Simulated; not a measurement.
# Si2Ni: relaxing cell and atoms, part 2 of 4

The task, for Si2Ni: 4 runs in a chain (relaxing cell and atoms).

DFT r2SCAN, scalar-relativistic, plane waves, PAW. Earlier steps stand in the parts before.

## Step 3: Relaxing cell and atoms

It takes the final geometry of step 2: the cell is strained.

File input.yaml:

```yaml
crystal:
  lattice:
    - [3.8277944832, 0.0, 0.0]
    - [-1.9138972416, 3.3149672629, 0.0]
    - [0.0, 0.0, 9.291948754]
  atoms:
    - { symbol: Si, position: [0.6666666667, 0.3333333333, 0.0832816138] }
    - { symbol: Ni, position: [0.0, 0.0, 0.1666666667] }
    - { symbol: Si, position: [0.3333333333, 0.6666666667, 0.2500517196] }
    - { symbol: Si, position: [0.0, 0.0, 0.4166149471] }
    - { symbol: Ni, position: [0.3333333333, 0.6666666667, 0.5] }
    - { symbol: Si, position: [0.6666666667, 0.3333333333, 0.5833850529] }
    - { symbol: Si, position: [0.3333333333, 0.6666666667, 0.7499482804] }
    - { symbol: Ni, position: [0.6666666667, 0.3333333333, 0.8333333333] }
    - { symbol: Si, position: [0.0, 0.0, 0.9167183862] }
scf:
  occupations: { method: methfessel_paxton, width: 0.1 }
output:
  forces: true
  stress: true
  eigenvalues: true
kpoints:
  mp_grid: { grid: [18, 18, 6] }
hamiltonian:
  xc: r2scan
relax:
  f_tol: 0.005
  adjacent_minimum: "off"
  cell: { stress_tol: 0.03, fix: [a, b, alpha, beta, gamma] }
```

Command:

```
> dft run input.yaml --threads 4 --pin off --max-ram 10240MiB --backend cpu --events-out ev --progress --plain --runs-dir out
```

What it wrote:

```text
Warning: RAYON_NUM_THREADS=4 ignored (pool sized by the plan → 4); use --threads N
Engine: dft, x86_64-unknown-linux-gnu
Pseudopotentials: kind: paw
Pseudopotential: Si, paw, valence charge 4, recommended cutoff 500 eV (meta_gga), Si.paw
Pseudopotential: Ni, paw, valence charge 18, recommended cutoff 500 eV (meta_gga), Ni.paw
Functional definition: r2SCAN
  parameter k0 = 0.174
  parameter k1 = 0.065
  parameter a1 = 4.9479
  exchange = r2scan_x(k0 = k0, k1 = k1, a1 = a1)
  correlation = r2scan_c
Crystal: 9 atoms, lattice volume = 117.906 Å³
Basis set: ecut = 500 eV, 2955 PW (Γ), exchange–correlation on 120×120×288 points (64 copies of the dense FFT grid, shifted against one another)
Bands: 48, of which v1, the nominal top of the filled ones, is band 39 counted from 1 (38 counted from 0)
Symmetry: 36 space group operations
Space group: R-3m (ITA 166), of the structure as read, at distance tolerance 4.9e-5 Å
k-points: 202 of 1944
Non-local potential: Si, projectors of the file, l = 0: 2, l = 1: 2, l = 2: 2
Non-local potential: Ni, projectors of the file, l = 0: 3, l = 1: 2, l = 2: 3, l = 3: 1
PAW form: soft (Blöchl's): semilocal exchange-correlation on the pseudo side does not see the compensation charge
PAW frozen core: Si, regenerated for the run's functional (the file was generated under x = pbe(κ = 0.804, μ = 0.2195149727645171), c = pbe(β = 0.06672455060314922))
PAW frozen core: Ni, regenerated for the run's functional (the file was generated under x = pbe(κ = 0.804, μ = 0.2195149727645171), c = pbe(β = 0.06672455060314922))
PAW one-centre angular grid: Si, 302 points (default); XC on 160 Gauss nodes
PAW one-centre angular grid: Ni, 590 points (default); XC on 160 Gauss nodes
Initial density: superposition of atomic densities (neutral atoms: chi_scale 0, normalization atom), corrected by the library's trained network
Initial wavefunctions: pseudopotential atomic-orbital guess
Functional: x = r2scan, c = r2scan; τ floored in thin density (d = 2e-4 eV/Å³)
SCF iter   1: F=—  HF=-21373.218762 eV  |F-HF|=—  |Δ(HF+E_count)|=         —  Δρ=1.62e-2  dr2=3.17e-1  dr2_τ=2.11e-1  ethr=1.77e-3  ⟨swp⟩=8.3  Hψ=43014  notcnv=0  defer=3
preconditioner: auto → Kerker (q_TF=auto, 2.547 Å⁻¹)  [metal: Δε(μ)=0.002 eV  Ē_g=8.019 eV  σ=0.100 eV  W_gap=0.02  n_scr=36 (ndim 8)  ℏωp=25.1 eV  f_vac=0.000  D(μ)=2.67/eV (n_scr^D=22)]
SCF iter   2: F=—  HF=-21373.465458 eV  |F-HF|=—  |Δ(HF+E_count)|=   2.47e-1  S|Δr|=    0.00e0  Δρ=2.02e-2  dr2=2.62e-1  dr2_τ=1.83e-3  ethr=4.07e-4  ⟨swp⟩=2.2  Hψ=18158  notcnv=0  defer=552
SCF iter   3: F=—  HF=-21373.429726 eV  |F-HF|=—  |Δ(HF+E_count)|=   3.57e-2  S|Δr|=    0.00e0  Δρ=4.17e-3  dr2=2.63e-2  dr2_τ=1.05e-4  ethr=3.36e-4  ⟨swp⟩=2.0  Hψ=13833  notcnv=0  defer=552
SCF iter   4: F=—  HF=-21373.425702 eV  |F-HF|=—  |Δ(HF+E_count)|=   4.02e-3  S|Δr|=    0.00e0  Δρ=2.21e-3  dr2=3.51e-3  dr2_τ=2.71e-5  ethr=3.37e-5  ⟨swp⟩=2.6  Hψ=15929  notcnv=0  defer=552
SCF iter   5: F=—  HF=-21373.425893 eV  |F-HF|=—  |Δ(HF+E_count)|=   1.91e-4  S|Δr|=    0.00e0  Δρ=1.62e-3  dr2=2.11e-3  dr2_τ=3.54e-5  ethr=4.50e-6  ⟨swp⟩=1.9  Hψ=14594  notcnv=0  defer=552
SCF iter   6: F=—  HF=-21373.425715 eV  |F-HF|=—  |Δ(HF+E_count)|=   1.78e-4  S|Δr|=    0.00e0  Δρ=4.22e-4  dr2=1.22e-4  dr2_τ=6.72e-7  ethr=2.70e-6  ⟨swp⟩=2.0  Hψ=11896  notcnv=0  defer=552
SCF iter   7: F=—  HF=-21373.425735 eV  |F-HF|=—  |Δ(HF+E_count)|=   2.04e-5  S|Δr|=    0.00e0  Δρ=8.55e-5  dr2=9.94e-6  dr2_τ=7.71e-8  ethr=1.57e-7  ⟨swp⟩=2.5  Hψ=14708  notcnv=0  defer=552
SCF iter   8: F=—  HF=-21373.425735 eV  |F-HF|=—  |Δ(HF+E_count)|=   6.68e-8  S|Δr|=    0.00e0  Δρ=4.14e-5  dr2=1.90e-6  dr2_τ=1.38e-8  ethr=1.27e-8  ⟨swp⟩=2.6  Hψ=16508  notcnv=0  defer=552
SCF iter   9: F=-21373.425735 eV  HF=-21373.425735 eV  |F-HF|=7.09e-9  |Δ(HF+E_count)|=   1.31e-7  S|Δr|=    0.00e0  Δρ=5.86e-6  dr2=2.25e-8  dr2_τ=4.28e-10  ethr=1.28e-10  ⟨swp⟩=10.6  Hψ=49476  notcnv=0
the search or the solves at the SCF's close seem to have found levels that the self-consistency loop had missed (the run counts 1). By its estimate they hold under 1e-12 electrons; where the run keeps them, the occupations were computed again with them
SCF 1 converged in 9 iterations: F = -21373.425735 eV  dr2 = 2.25e-8
relax step   1: F+E_penalty+E_count = -21373.42573515 eV  Δ(F+E_penalty+E_count) = +0.000e0 eV  max|allowed force component| = 7.389e-2 eV/Å  Δτ_max = 0.0000 Å  P = -0.931 GPa  Ω = 117.906 Å³  fix = [a, b, alpha, beta, gamma]  reactions: a -1.765, b -1.765 GPa  (9 SCF iters, dr2 threshold 1.00e-7 eV, accepted)
Crystal: 9 atoms, lattice volume = 117.967 Å³
Initial density: handed on by an earlier stage of this run
Initial wavefunctions: those handed on with the density
iter 1 solved again at ethr=5.42e-8 eV; its pass at ethr=3.10e-3 eV (dr2=4.23e-5 eV) is discarded
SCF iter   1: F=—  HF=-21373.426651 eV  |F-HF|=—  |Δ(HF+E_count)|=         —  Δρ=2.11e-4  dr2=4.24e-5  dr2_τ=2.46e-5  ethr=5.42e-8  ⟨swp⟩=2.6  Hψ=43423  notcnv=0
preconditioner: auto → Kerker (q_TF=auto, 2.547 Å⁻¹)  [metal: Δε(μ)=0.004 eV  Ē_g=7.940 eV  σ=0.100 eV  W_gap=0.03  n_scr=36 (ndim 8)  ℏωp=25.1 eV  f_vac=0.002  D(μ)=2.69/eV (n_scr^D=24)]
SCF iter   2: F=—  HF=-21373.426677 eV  |F-HF|=—  |Δ(HF+E_count)|=   2.61e-5  S|Δr|=    0.00e0  Δρ=1.42e-4  dr2=2.26e-5  dr2_τ=1.96e-7  ethr=5.42e-8  ⟨swp⟩=2.0  Hψ=15045  notcnv=0
SCF iter   3: F=—  HF=-21373.426678 eV  |F-HF|=—  |Δ(HF+E_count)|=   1.29e-6  S|Δr|=    0.00e0  Δρ=2.12e-4  dr2=3.43e-5  dr2_τ=1.47e-7  ethr=2.90e-8  ⟨swp⟩=2.0  Hψ=13924  notcnv=0
SCF iter   4: F=-21373.426674 eV  HF=-21373.426674 eV  |F-HF|=9.26e-8  |Δ(HF+E_count)|=   4.29e-6  S|Δr|=    0.00e0  Δρ=1.64e-5  dr2=3.17e-7  dr2_τ=1.22e-8  ethr=1.15e-9  ⟨swp⟩=5.5  Hψ=51933  notcnv=0
SCF 2 converged in 4 iterations: F = -21373.426674 eV  dr2 = 3.17e-7
relax step   2: F+E_penalty+E_count = -21373.42667403 eV  Δ(F+E_penalty+E_count) = -9.389e-4 eV  max|allowed force component| = 4.408e-2 eV/Å  Δτ_max = 0.0021 Å  P = -1.019 GPa  Ω = 117.967 Å³  energy of the carried Pulay correction = -2.358e-5 eV  fix = [a, b, alpha, beta, gamma]  reactions: a -1.733, b -1.733 GPa  (4 SCF iters, dr2 threshold 9.00e-7 eV, accepted)
Crystal: 9 atoms, lattice volume = 118.036 Å³
Basis set: ecut = 500 eV, 2967 PW (Γ), exchange–correlation on 120×120×288 points (64 copies of the dense FFT grid, shifted against one another)
iter 1 solved again at ethr=1.13e-7 eV; its pass at ethr=3.10e-3 eV (dr2=8.81e-5 eV) is discarded
SCF iter   1: F=—  HF=-21373.427127 eV  |F-HF|=—  |Δ(HF+E_count)|=         —  Δρ=3.02e-4  dr2=8.96e-5  dr2_τ=3.85e-5  ethr=1.13e-7  ⟨swp⟩=2.6  Hψ=43503  notcnv=0
preconditioner: auto → Kerker (q_TF=auto, 2.546 Å⁻¹)  [metal: Δε(μ)=0.003 eV  Ē_g=7.936 eV  σ=0.100 eV  W_gap=0.02  n_scr=36 (ndim 8)  ℏωp=25.1 eV  f_vac=0.002  D(μ)=2.74/eV (n_scr^D=24)]
SCF iter   2: F=—  HF=-21373.427173 eV  |F-HF|=—  |Δ(HF+E_count)|=   4.62e-5  S|Δr|=    0.00e0  Δρ=1.93e-4  dr2=4.29e-5  dr2_τ=4.04e-7  ethr=1.13e-7  ⟨swp⟩=2.0  Hψ=14966  notcnv=0
SCF iter   3: F=—  HF=-21373.427187 eV  |F-HF|=—  |Δ(HF+E_count)|=   1.43e-5  S|Δr|=    0.00e0  Δρ=4.49e-4  dr2=1.50e-4  dr2_τ=4.92e-7  ethr=5.50e-8  ⟨swp⟩=2.5  Hψ=17049  notcnv=0  recentre
SCF iter   4: F=—  HF=-21373.427169 eV  |F-HF|=—  |Δ(HF+E_count)|=   1.85e-5  S|Δr|=    0.00e0  Δρ=4.57e-5  dr2=2.80e-6  dr2_τ=2.24e-8  ethr=5.50e-8  ⟨swp⟩=2.1  Hψ=14260  notcnv=0
SCF iter   5: F=-21373.427169 eV  HF=-21373.427169 eV  |F-HF|=3.38e-9  |Δ(HF+E_count)|=   3.62e-8  S|Δr|=    0.00e0  Δρ=8.82e-6  dr2=7.92e-8  dr2_τ=1.11e-9  ethr=5.38e-10  ⟨swp⟩=5.0  Hψ=45309  notcnv=0
SCF 3 converged in 5 iterations: F = -21373.427169 eV  dr2 = 7.92e-8
relax step   3: F+E_penalty+E_count = -21373.42716851 eV  Δ(F+E_penalty+E_count) = -4.945e-4 eV  max|allowed force component| = 9.122e-4 eV/Å  Δτ_max = 0.0032 Å  P = -1.116 GPa  Ω = 118.036 Å³  energy of the carried Pulay correction = -4.997e-5 eV  fix = [a, b, alpha, beta, gamma]  reactions: a -1.666, b -1.666 GPa  (5 SCF iters, dr2 threshold 4.19e-7 eV, accepted)
Initial wavefunctions: pseudopotential atomic-orbital guess (no wavefunctions were taken with the density)
iter 1 solved again at ethr=3.63e-6 eV; its pass at ethr=3.10e-3 eV (dr2=2.83e-3 eV) is discarded
SCF iter   1: F=—  HF=-21373.427208 eV  |F-HF|=—  |Δ(HF+E_count)|=         —  Δρ=2.85e-5  dr2=9.33e-8  dr2_τ=6.35e-9  ethr=3.63e-6  ⟨swp⟩=2.9  Hψ=63679  notcnv=0
eigensolver tolerance schedule: the retry pair's looser diagonalisation over-reported the residual by 30357.49 of it (diagonalisation noise at an unbounded share of the residual, at the tolerance the schedule requests for it); recorded, not acted on — ethr = c·dr2/N_el stays at c = 1.0e-1
preconditioner: auto → Kerker (q_TF=auto, 2.546 Å⁻¹)  [metal: Δε(μ)=0.003 eV  Ē_g=7.936 eV  σ=0.100 eV  W_gap=0.03  n_scr=36 (ndim 8)  ℏωp=25.1 eV  f_vac=0.002  D(μ)=2.73/eV (n_scr^D=24)]
SCF iter   2: F=—  HF=-21373.427216 eV  |F-HF|=—  |Δ(HF+E_count)|=   8.56e-6  S|Δr|=    0.00e0  Δρ=1.67e-5  dr2=7.95e-8  dr2_τ=3.03e-8  ethr=1.20e-10  ⟨swp⟩=3.6  Hψ=26409  notcnv=0
SCF iter   3: F=—  HF=-21373.427218 eV  |F-HF|=—  |Δ(HF+E_count)|=   1.41e-6  S|Δr|=    0.00e0  Δρ=1.39e-5  dr2=1.43e-7  dr2_τ=3.28e-9  ethr=1.02e-10  ⟨swp⟩=2.9  Hψ=18248  notcnv=0
SCF iter   4: F=—  HF=-21373.427218 eV  |F-HF|=—  |Δ(HF+E_count)|=   1.23e-7  S|Δr|=    0.00e0  Δρ=1.96e-6  dr2=4.86e-9  dr2_τ=1.51e-9  ethr=1.02e-10  ⟨swp⟩=2.0  Hψ=13327  notcnv=0
SCF iter   5: F=—  HF=-21373.427218 eV  |F-HF|=—  |Δ(HF+E_count)|=   6.08e-9  S|Δr|=    0.00e0  Δρ=1.86e-6  dr2=2.14e-9  dr2_τ=3.16e-10  ethr=6.23e-12  ⟨swp⟩=2.5  Hψ=16108  notcnv=0
SCF iter   6: F=—  HF=-21373.427218 eV  |F-HF|=—  |Δ(HF+E_count)|=   1.26e-8  S|Δr|=    0.00e0  Δρ=3.98e-7  dr2=1.18e-10  dr2_τ=7.08e-12  ethr=2.74e-12  ⟨swp⟩=2.1  Hψ=15254  notcnv=0
SCF iter   7: F=—  HF=-21373.427218 eV  |F-HF|=—  |Δ(HF+E_count)|=  5.46e-11  S|Δr|=    0.00e0  Δρ=2.84e-7  dr2=6.74e-11  dr2_τ=2.57e-13  ethr=1.00e-12  ⟨swp⟩=6.4  Hψ=43572  notcnv=0
SCF iter   8: F=-21373.427218 eV  HF=-21373.427218 eV  |F-HF|=7.28e-12  |Δ(HF+E_count)|=    0.00e0  S|Δr|=    0.00e0  Δρ=7.17e-8  dr2=3.27e-12  dr2_τ=8.12e-14  ethr=1.00e-12  ⟨swp⟩=3.0  Hψ=32064  notcnv=0
the search or the solves at the SCF's close seem to have found levels that the self-consistency loop had missed (the run counts 1). By its estimate they hold under 1e-12 electrons; where the run keeps them, the occupations were computed again with them
SCF 4 converged in 8 iterations: F = -21373.427218 eV  dr2 = 3.27e-12
relax step   4: F+E_penalty+E_count = -21373.42721767 eV  Δ(F+E_penalty+E_count) = -4.916e-5 eV  max|allowed force component| = 9.379e-4 eV/Å  Δτ_max = 0.0000 Å  P = -1.115 GPa  Ω = 118.036 Å³  fix = [a, b, alpha, beta, gamma]  reactions: a -1.666, b -1.666 GPa  stress off target by 1.49e-2 GPa on what of the cell is left free  SCF on the basis re-selected at this cell (its energy is not comparable with the rows above)  (8 SCF iters)
basis re-selected at this cell: Δ(F+E_penalty+E_count) = -4.916e-5 eV, ΔP = +0.001 GPa vs the last step (what re-selecting the basis moved, of the pressure what is left beyond the Pulay correction that the steps carried, after the strain that the cell walked since its last selection, with what the two solves' SCF thresholds leave and, on support functions, any second-order correction that the steps lacked; it is no measure of the basis error at this ecutwfc). This SCF's stress stands 1.49e-2 GPa from its target on what of the cell is left free (relax.cell.stress_tol is 3.00e-2 GPa) and its largest allowed force component is 9.38e-4 eV/Å (relax.f_tol is 5.00e-3 eV/Å): within both
SCF converged after 8 iterations
Stability not checked: this state was not tested for a lower state beside it, because cold or Methfessel-Paxton smearing, or corrected tetrahedra, fill the levels in a way that the test cannot read (fill_not_monotonic; see scf.lower_state_search)
Free energy (F): -21373.427218 eV
Harris-Foulkes:  -21373.427218 eV  (|F-HF|=7.28e-12)
Internal energy: -21373.426555 eV  (E = F + TS)
E sigma→0 (E₀):  -21373.427052 eV
Entropy (-TS):   -0.000663 eV (-0.074 meV/atom)
Fermi energy:    13.408518 eV
--- Per-component energies (eV) ---
  E_band       = -1107.515415
  E_kinetic    = 1111.929322
  E_local      = -14722.095979  (includes V_loc(G=0)·N_el)
  E_nonlocal   = 2044.147686
  E_hartree    = 6381.844668
  E_xc         = -557.998055
  E_vxc        = -671.317269  (∫ρ·V_xc dr)
  E_paw        = -8036.602359  (= ΣΔE_a)
  E_vpaw       = -1674.503931  (= ΣTr[D̂ρ^β])
  E_aug_tail   = 0.000792  (compensation charges beyond the density's cutoff)
  E_vtau       = 40.634883  (kinetic-family band-sum trace: ∫τ·v_τ [+ j·A + Jᵃ·Aᵃ] dr)
  E_ewald      = -7593.293826
  E_core_change = -1.358804  (= ΣΔE_core)
  E_smearing   = -0.000663  (= −TS)
  E_closure    = -0.000000  (closes the sum)
  Σ components = -21373.427218   (vs F -21373.427218, Δ=0.00e0)
--- Forces (eV/Å), atoms counted from 1 ---
  atom   1  Si     0.00000000    -0.00000000     0.00093791
  atom   2  Ni    -0.00000000     0.00000000     0.00000000
  atom   3  Si     0.00000000     0.00000000    -0.00093791
  atom   4  Si     0.00000000    -0.00000000     0.00093791
  atom   5  Ni     0.00000000     0.00000000     0.00000000
  atom   6  Si     0.00000000     0.00000000    -0.00093791
  atom   7  Si     0.00000000    -0.00000000     0.00093791
  atom   8  Ni     0.00000000     0.00000000     0.00000000
  atom   9  Si     0.00000000     0.00000000    -0.00093791
  max |Σ_I F_I| component: 1.11e-16 eV/Å
--- Stress (GPa, compression-positive) ---
       -1.665614      -0.000000       0.000000
       -0.000000      -1.665614      -0.000000
        0.000000      -0.000000      -0.014889
  P = ⅓ Tr σ = -1.1154 GPa (-11.154 kbar)
--- Band table (eV; the first three rows and the last of 202) ---
  k-point 0: bands = ["-95.0383", "-95.0383", "-95.0382", "-53.9549", "-53.9549", "-53.9549", "-53.9549", "-53.9547", "-53.9547", "-53.9533", "-53.9533", "-53.9524", "-1.3197", "0.3992", "0.3992", "4.9485", "4.9485", "7.8142", "7.8142", "7.8495", "8.1860", "8.1860", "8.1860", "8.1860", "9.5706", "9.5706", "9.5706", "9.5706", "9.5845", "9.5845", "9.9979", "9.9979", "12.4242", "12.4242", "12.4242", "12.4242", "13.4235", "15.0659", "15.0659", "15.0919", "15.0919", "15.1764", "15.4690", "15.4690", "15.4690", "15.4690", "15.5718", "15.5718"]
  k-point 1: bands = ["-95.0383", "-95.0382", "-95.0382", "-53.9549", "-53.9549", "-53.9548", "-53.9548", "-53.9547", "-53.9547", "-53.9535", "-53.9531", "-53.9525", "-1.2707", "-0.1155", "0.9911", "4.1301", "5.7352", "7.7541", "7.8301", "7.8301", "8.1162", "8.1162", "8.2321", "8.2321", "9.5132", "9.5132", "9.5748", "9.5748", "9.6690", "9.6690", "9.6744", "10.4769", "12.0395", "12.0395", "12.8644", "12.8644", "13.3594", "14.4446", "14.7548", "14.7548", "14.8308", "15.2421", "15.2997", "15.2997", "15.7160", "15.7160", "15.9168", "15.9168"]
  k-point 2: bands = ["-95.0383", "-95.0382", "-95.0382", "-53.9549", "-53.9549", "-53.9548", "-53.9548", "-53.9547", "-53.9547", "-53.9536", "-53.9529", "-53.9526", "-1.1242", "-0.5440", "1.6355", "3.3366", "6.4428", "7.4758", "7.8760", "7.8760", "8.0313", "8.0313", "8.2555", "8.2555", "9.4886", "9.5009", "9.5009", "9.5496", "9.5496", "9.7731", "9.7731", "11.1249", "11.7608", "11.7608", "12.8088", "13.3288", "13.3288", "14.1180", "14.2775", "14.2775", "14.5567", "15.2023", "15.2023", "15.3508", "16.0314", "16.0314", "16.2544", "16.3219"]
  k-point 201: bands = ["-95.0383", "-95.0383", "-95.0383", "-53.9555", "-53.9555", "-53.9555", "-53.9554", "-53.9554", "-53.9554", "-53.9529", "-53.9529", "-53.9529", "3.1597", "3.1597", "3.1597", "3.4911", "3.4911", "3.4911", "6.8847", "6.8847", "6.8847", "6.9239", "6.9239", "6.9239", "8.9950", "8.9950", "8.9950", "9.5093", "9.5093", "9.5093", "9.7325", "9.7325", "9.7325", "10.2142", "10.2142", "10.2142", "10.8597", "10.8597", "10.8597", "15.1700", "15.1700", "15.1700", "15.6842", "15.6842", "15.6842", "19.2634", "19.2634", "19.2634"]
--- Relaxed structure (3 steps of the walk, 3 accepted, 1 SCFs on fresh bases) ---
  F+E_penalty+E_count = -21373.42721767 eV   max|allowed force component| = 9.379e-4 eV/Å   (the final SCF, on the basis selected at the relaxed cell)
  cell:  # Å, volume = 118.0357 Å³
    - [3.827794483190112, 4.581979752791381e-98, 7.151129023597324e-82]
    - [-1.913897241595056, 3.3149672629085636, -5.358532460622491e-82]
    - [1.735932394289105e-81, -4.9977105342389885e-82, 9.302193608910224]
  atoms:
    - { symbol: Si, position: [0.6666666666666667, 0.33333333333333337, 0.0838557387407779] }
    - { symbol: Ni, position: [-1.0534226879923868e-35, -1.5017617799169736e-36, 0.16666666666666666] }
    - { symbol: Si, position: [0.33333333333333337, 0.6666666666666667, 0.2494775945925555] }
    - { symbol: Si, position: [1.7866695290229383e-19, -1.064009428248639e-34, 0.4171890720741112] }
    - { symbol: Ni, position: [0.33333333333333337, 0.6666666666666667, 0.5] }
    - { symbol: Si, position: [0.6666666666666667, 0.33333333333333337, 0.5828109279258887] }
    - { symbol: Si, position: [0.33333333333333337, 0.6666666666666667, 0.7505224054074445] }
    - { symbol: Ni, position: [0.6666666666666667, 0.33333333333333337, 0.8333333333333334] }
    - { symbol: Si, position: [-1.7866695290229383e-19, 7.757608239242763e-35, 0.9161442612592221] }
```

Wall time 59 s (4 threads of AMD EPYC 9R45 (Zen 5), shared host); peak memory 1.5 GiB.

Step by step:

| step | E - E(step 1) (eV/cell) | largest force component (eV/Å) | pressure (GPa) | volume (Å³) |
| --- | --- | --- | --- | --- |
| 1 | 0.0000 | 0.0739 | -0.93 | 117.91 |
| 2 | -0.0009 | 0.0441 | -1.02 | 117.97 |
| 3 | -0.0014 | 0.0009 | -1.12 | 118.04 |
| 4 | -0.0015 | 0.0009 | -1.12 | 118.04 |

Step 1 is the start. Step 4 repeats the geometry before it on a plane-wave basis chosen anew for that cell, so its energy need not be comparable with the rows above.

|  | before | after | change |
| --- | --- | --- | --- |
| a (Å) | 3.828 | 3.828 | 0.0 % |
| b (Å) | 3.828 | 3.828 | 0.0 % |
| c (Å) | 9.292 | 9.302 | +0.1 % |
| volume (Å³/atom) | 13.10 | 13.12 | +0.1 % |
| shortest distance (Å) | 2.323 | 2.330 | +0.3 % |
| space group (0.01 Å) | R-3m | R-3m | same |

Forces and stress were held to the start's 36 operations: a distortion of lower symmetry was not tested.

[end of part 2 of 4]
